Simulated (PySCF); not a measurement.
**GeSiH5O2F (SMILES [OH][GeH2][SiH](O)F) at 6 levels**

Aim: a comparison of 6 runs (HF/STO-3G, HF/3-21G, BLYP/3-21G, B3LYP/6-31G*, PBE/6-311G**) of GeSiH5O2F. The job is set up through a Python script.

The results are computed with PySCF 2.14.0.

**1. The structure to begin with**

GeSiH5O2F has 10 atoms, charge 0, and is taken as a singlet. SMILES: `[OH][GeH2][SiH](O)F`. Geometry: relaxed at PBE0-D4/def2-TZVP. This is one conformer, not always the lowest.

Bond lengths: O1–Ge2 1.791 Å, Ge2–Si3 2.381 Å, Si3–O4 1.633 Å, Si3–F5 1.602 Å, O1–H6 0.959 Å, Ge2–H7 1.544 Å, Ge2–H8 1.545 Å, Si3–H9 1.485 Å, O4–H10 0.959 Å. Some angles: O1–Ge2–Si3 103.2°, Ge2–Si3–O4 107.1°, Ge2–Si3–F5 108.1°, O4–Si3–F5 110.3°, O1–Ge2–H7 109.7°, O1–Ge2–H8 109.1°, Si3–Ge2–H7 113.4°, Si3–Ge2–H8 112.8°, Ge2–O1–H6 112.7°, Ge2–Si3–H9 114.5°.

**2. Energy and forces at HF/STO-3G (run 1)**

calc.py

```python
from pyscf import gto, scf

system = gto.M(
    atom='''
O       -2.084500       0.702700      -0.045000
Ge      -0.539700       0.594800      -0.944900
Si       0.985200      -0.231500       0.686800
O        0.718600      -1.836700       0.821900
F        2.473800       0.042500       0.161100
H       -2.812800       0.999900      -0.594300
H       -0.708300      -0.345700      -2.157100
H       -0.157300       1.998400      -1.464800
H        0.894600       0.437400       2.009700
H        1.055600      -2.301000       1.589900
''',
    verbose=3,
    basis='sto-3g',
    max_memory=1860,
    charge=0,
    spin=0,
)

mf = scf.RHF(system)
mf.conv_tol = 1e-10
mf.kernel()
if not mf.converged:
    mf = mf.newton().run(mf.mo_coeff, mf.mo_occ)

etot = mf.e_tot
print('Final energy', etot)
grad = mf.nuc_grad_method().kernel()
dip = mf.dip_moment()
pop, q = mf.mulliken_pop()
```

Launch:

```
$ OMP_NUM_THREADS=1 python calc.py
```

What it wrote:

```text
converged SCF energy = -2586.04317522476
Final energy -2586.043175224761
--------------- RHF gradients ---------------
         x                y                z
0 O    -0.0440210943     0.0133688271    -0.0164014642
1 Ge     0.0157128927    -0.0100668942     0.0203748206
2 Si     0.0158379914    -0.0356161970    -0.0189371771
3 O     0.0168401937     0.0141796325     0.0289256730
4 F    -0.0138580923     0.0027732331     0.0016544958
5 H     0.0193883484    -0.0109991700     0.0270114534
6 H    -0.0053839873    -0.0245562543    -0.0311753685
7 H     0.0090013265     0.0368302328    -0.0131423322
8 H     0.0004992581     0.0124289686     0.0256238788
9 H    -0.0140168369     0.0016576214    -0.0239339797
----------------------------------------------
Dipole moment(X, Y, Z, Debye): -0.02724,  0.43412,  0.04049
 ** Mulliken pop  **
pop of  0 O 1s            1.99786
pop of  0 O 2s            1.84295
pop of  0 O 2px           1.17842
pop of  0 O 2py           1.88711
pop of  0 O 2pz           1.54278
pop of  1 Ge 1s           1.99998
pop of  1 Ge 2s           1.99882
pop of  1 Ge 3s           1.99744
pop of  1 Ge 4s           1.24577
pop of  1 Ge 2px          1.99958
pop of  1 Ge 2py          1.99958
pop of  1 Ge 2pz          1.99957
pop of  1 Ge 3px          1.98040
pop of  1 Ge 3py          1.98083
pop of  1 Ge 3pz          1.98037
pop of  1 Ge 4px          0.73159
pop of  1 Ge 4py          0.83245
pop of  1 Ge 4pz          0.81257
pop of  1 Ge 3dxy         1.99637
pop of  1 Ge 3dyz         1.98326
pop of  1 Ge 3dz^2        1.99430
pop of  1 Ge 3dxz         1.98581
pop of  1 Ge 3dx2-y2      1.98306
pop of  2 Si 1s           1.99962
pop of  2 Si 2s           1.98724
pop of  2 Si 3s           1.15226
pop of  2 Si 2px          1.96489
pop of  2 Si 2py          1.96462
pop of  2 Si 2pz          1.96527
pop of  2 Si 3px          0.63786
pop of  2 Si 3py          0.61931
pop of  2 Si 3pz          0.80268
pop of  3 O 1s            1.99758
pop of  3 O 2s            1.81646
pop of  3 O 2px           1.82919
pop of  3 O 2py           1.36123
pop of  3 O 2pz           1.50671
pop of  4 F 1s            1.99916
pop of  4 F 2s            1.95662
pop of  4 F 2px           1.55556
pop of  4 F 2py           1.92822
pop of  4 F 2pz           1.90614
pop of  5 H 1s            0.83960
pop of  6 H 1s            1.12919
pop of  7 H 1s            1.13425
pop of  8 H 1s            1.17497
pop of  9 H 1s            0.82051
 ** Mulliken atomic charges  **
charge of    0O =     -0.44911
charge of    1Ge =      0.49825
charge of    2Si =      0.90624
charge of    3O =     -0.51118
charge of    4F =     -0.34569
charge of    5H =      0.16040
charge of    6H =     -0.12919
charge of    7H =     -0.13425
charge of    8H =     -0.17497
charge of    9H =      0.17949
```

It took 8.7 s on 1 thread of Intel Xeon at 2.50GHz (Skylake/Cascade Lake), shared host; peak memory 0.12 GiB.

**3. Energy and forces at HF/3-21G (run 2)**

run.py

```python
# [OH][GeH2][SiH](O)F
import pyscf.grad
from pyscf import gto, scf

mol = gto.M(
    atom=[
    ('O', (-2.084500, 0.702700, -0.045000)),
    ('Ge', (-0.539700, 0.594800, -0.944900)),
    ('Si', (0.985200, -0.231500, 0.686800)),
    ('O', (0.718600, -1.836700, 0.821900)),
    ('F', (2.473800, 0.042500, 0.161100)),
    ('H', (-2.812800, 0.999900, -0.594300)),
    ('H', (-0.708300, -0.345700, -2.157100)),
    ('H', (-0.157300, 1.998400, -1.464800)),
    ('H', (0.894600, 0.437400, 2.009700)),
    ('H', (1.055600, -2.301000, 1.589900)),
],
    verbose=4,
    spin=0,
    max_memory=1860,
    basis='3-21g',
)

myscf = scf.RHF(mol)
myscf.conv_tol = 1e-10
myscf.kernel()
if not myscf.converged:
    myscf = myscf.newton().run(myscf.mo_coeff, myscf.mo_occ)

e_tot = myscf.e_tot
print(f'total energy: {e_tot:.8f} hartree')
grad = myscf.Gradients().kernel()
myscf.analyze()
```

Launch:

```
$ OMP_NUM_THREADS=1 python run.py
```

What it wrote:

```text
PySCF version 2.14.0

[... 80 lines left out ...]
Total Energy =                       -2603.550941921422691
[... 8 lines left out ...]
MO #2   energy= -68.3789883495538  occ= 2
[... 6 lines left out ...]
MO #9   energy= -20.4328717471894  occ= 2
[... 6 lines left out ...]
MO #16  energy= -4.27652972468183  occ= 2
[... 6 lines left out ...]
MO #23  energy= -1.56332785961542  occ= 2
[... 6 lines left out ...]
MO #30  energy= -0.635637720168239 occ= 2
[... 6 lines left out ...]
MO #37  energy= -0.438688317519475 occ= 2
[... 6 lines left out ...]
MO #44  energy= 0.279417269571331  occ= 0
[... 6 lines left out ...]
MO #51  energy= 0.481421615287472  occ= 0
[... 6 lines left out ...]
MO #58  energy= 1.3408772822537    occ= 0
[... 6 lines left out ...]
MO #65  energy= 2.05004622632362   occ= 0
[... 6 lines left out ...]
MO #72  energy= 3.81826337719617   occ= 0
[... 46 lines left out ...]
pop of  3 O 1s            1.99983
pop of  3 O 2s            1.62954
pop of  3 O 3s            0.00306
pop of  3 O 2px           1.83442
pop of  3 O 2py           1.58845
pop of  3 O 2pz           1.63838
pop of  3 O 3px           0.00262
pop of  3 O 3py           0.00284
pop of  3 O 3pz           0.00218
pop of  4 F 1s            1.99988
pop of  4 F 2s            1.84387
pop of  4 F 3s            0.00310
pop of  4 F 2px           1.80240
pop of  4 F 2py           1.91651
pop of  4 F 2pz           1.92613
pop of  4 F 3px           0.00247
pop of  4 F 3py           0.00091
pop of  4 F 3pz           0.00150
pop of  5 H 1s            0.70317
pop of  5 H 2s            0.01056
pop of  6 H 1s            1.11628
pop of  6 H 2s            0.00231
pop of  7 H 1s            1.12650
pop of  7 H 2s            0.00254
pop of  8 H 1s            1.13985
pop of  8 H 2s            0.00381
pop of  9 H 1s            0.67698
pop of  9 H 2s            0.01098
 ** Mulliken atomic charges  **
charge of    0O =     -0.68496
charge of    1Ge =      0.64061
charge of    2Si =      1.03542
charge of    3O =     -0.70132
charge of    4F =     -0.49676
charge of    5H =      0.28627
charge of    6H =     -0.11859
charge of    7H =     -0.12904
charge of    8H =     -0.14366
charge of    9H =      0.31204
Dipole moment(X, Y, Z, Debye): -0.71471,  0.21580,  0.22304
```

Wall time 10 s (1 thread of Intel Xeon at 2.50GHz (Skylake/Cascade Lake), shared host); peak memory 0.15 GiB.

Runs 3 to 5 aren't shown in full; the table further down has their settings and results.

**4. Energy and forces at PBE/6-311G(d,p) (run 6)**

job.py

```python
import pyscf.grad
from pyscf import gto, dft

mol = gto.M(
    atom='''
O       -2.084500       0.702700      -0.045000
Ge      -0.539700       0.594800      -0.944900
Si       0.985200      -0.231500       0.686800
O        0.718600      -1.836700       0.821900
F        2.473800       0.042500       0.161100
H       -2.812800       0.999900      -0.594300
H       -0.708300      -0.345700      -2.157100
H       -0.157300       1.998400      -1.464800
H        0.894600       0.437400       2.009700
H        1.055600      -2.301000       1.589900
''',
    charge=0,
    basis='6-311g**',
    verbose=4,
    max_memory=1860,
)

ks = dft.RKS(mol, xc='pbe')
ks.conv_tol = 1e-10
ks.grids.level = 5
ks.kernel()
if not ks.converged:
    ks = ks.newton().run(ks.mo_coeff, ks.mo_occ)

e_tot = ks.e_tot
print('E(%s) = %.9f' % ('PBE', e_tot))
grad = ks.Gradients().kernel()
dip = ks.dip_moment()
pop, q = ks.mulliken_pop()
```

Launch:

```
$ OMP_NUM_THREADS=1 python job.py
```

What it wrote:

```text
PySCF version 2.14.0

[... 87 lines left out ...]
converged SCF energy = -2619.23293445929
[... 13 lines left out ...]
Dipole moment(X, Y, Z, Debye): -0.56508, -0.24975,  0.39393
[... 126 lines left out ...]
pop of  5 H 2s            0.35145
pop of  5 H 3s            0.04501
pop of  5 H 2px           0.02226
pop of  5 H 2py           0.02254
pop of  5 H 2pz           0.02233
pop of  6 H 1s            0.23841
pop of  6 H 2s            0.55104
pop of  6 H 3s            0.28133
pop of  6 H 2px           0.00104
pop of  6 H 2py           0.00426
pop of  6 H 2pz           0.00604
pop of  7 H 1s            0.23917
pop of  7 H 2s            0.54542
pop of  7 H 3s            0.29379
pop of  7 H 2px           0.00146
pop of  7 H 2py           0.00758
pop of  7 H 2pz           0.00216
pop of  8 H 1s            0.25224
pop of  8 H 2s            0.56655
pop of  8 H 3s            0.32906
pop of  8 H 2px           0.00075
pop of  8 H 2py           0.00256
pop of  8 H 2pz           0.00716
pop of  9 H 1s            0.26949
pop of  9 H 2s            0.33790
pop of  9 H 3s            0.03767
pop of  9 H 2px           0.02085
pop of  9 H 2py           0.02107
pop of  9 H 2pz           0.02553
 ** Mulliken atomic charges  **
charge of    0O =     -0.56844
charge of    1Ge =      0.35275
charge of    2Si =      0.89357
charge of    3O =     -0.53784
charge of    4F =     -0.36061
charge of    5H =      0.26311
charge of    6H =     -0.08212
charge of    7H =     -0.08958
charge of    8H =     -0.15832
charge of    9H =      0.28749
```

Wall time 2.5 min (1 thread of Intel Xeon at 2.50GHz (Skylake/Cascade Lake), shared host); peak memory 1.8 GiB.

**5. Overview of the runs**

```
run                               level  integration grid  Cartesian functions   energy (Eh)  dipole moment (D)  HOMO energy (eV)  LUMO energy (eV)  wall time
  1                           HF/STO-3G                 –                   no  -2586.043175               0.44             -8.50             10.19      8.7 s
  2                            HF/3-21G                 –                   no  -2603.550942               0.78            -10.99              3.03       10 s
  3                          BLYP/3-21G                 5                   no  -2606.877268               0.80             -5.79             -0.61       47 s
  4  B3LYP/6-31G* (spherical functions)                 5                   no  -2619.651719               0.51             -7.76             -0.47       95 s
  5  B3LYP/6-31G* (Cartesian functions)                 5                  yes  -2619.663019               0.52             -7.77             -0.50      2 min
  6                        PBE/6-311G**                 5                   no  -2619.232934               0.73             -6.67             -1.34    2.5 min
```

**6. Results**

```
                       quantity           value
            run 6: total energy  -2619.23293 Eh
           run 6: dipole moment          0.73 D
             run 6: HOMO energy        -6.67 eV
             run 6: LUMO energy        -1.34 eV
           run 6: HOMO–LUMO gap         5.33 eV
run 6: largest force on an atom      1.252 eV/Å
```

In words: The dipole moment runs from 0.44 D (HF/STO-3G) to 0.80 D (BLYP/3-21G). The two ends differ in method and basis. The HOMO–LUMO gap runs from 5.19 eV (BLYP/3-21G) to 18.69 eV (HF/STO-3G). Totals of different functionals can't be ranked against each other. In run 1 the basis is minimal, so dipoles, gaps and forces are rough. All runs together took 7.2 min, the longest 2.5 min.
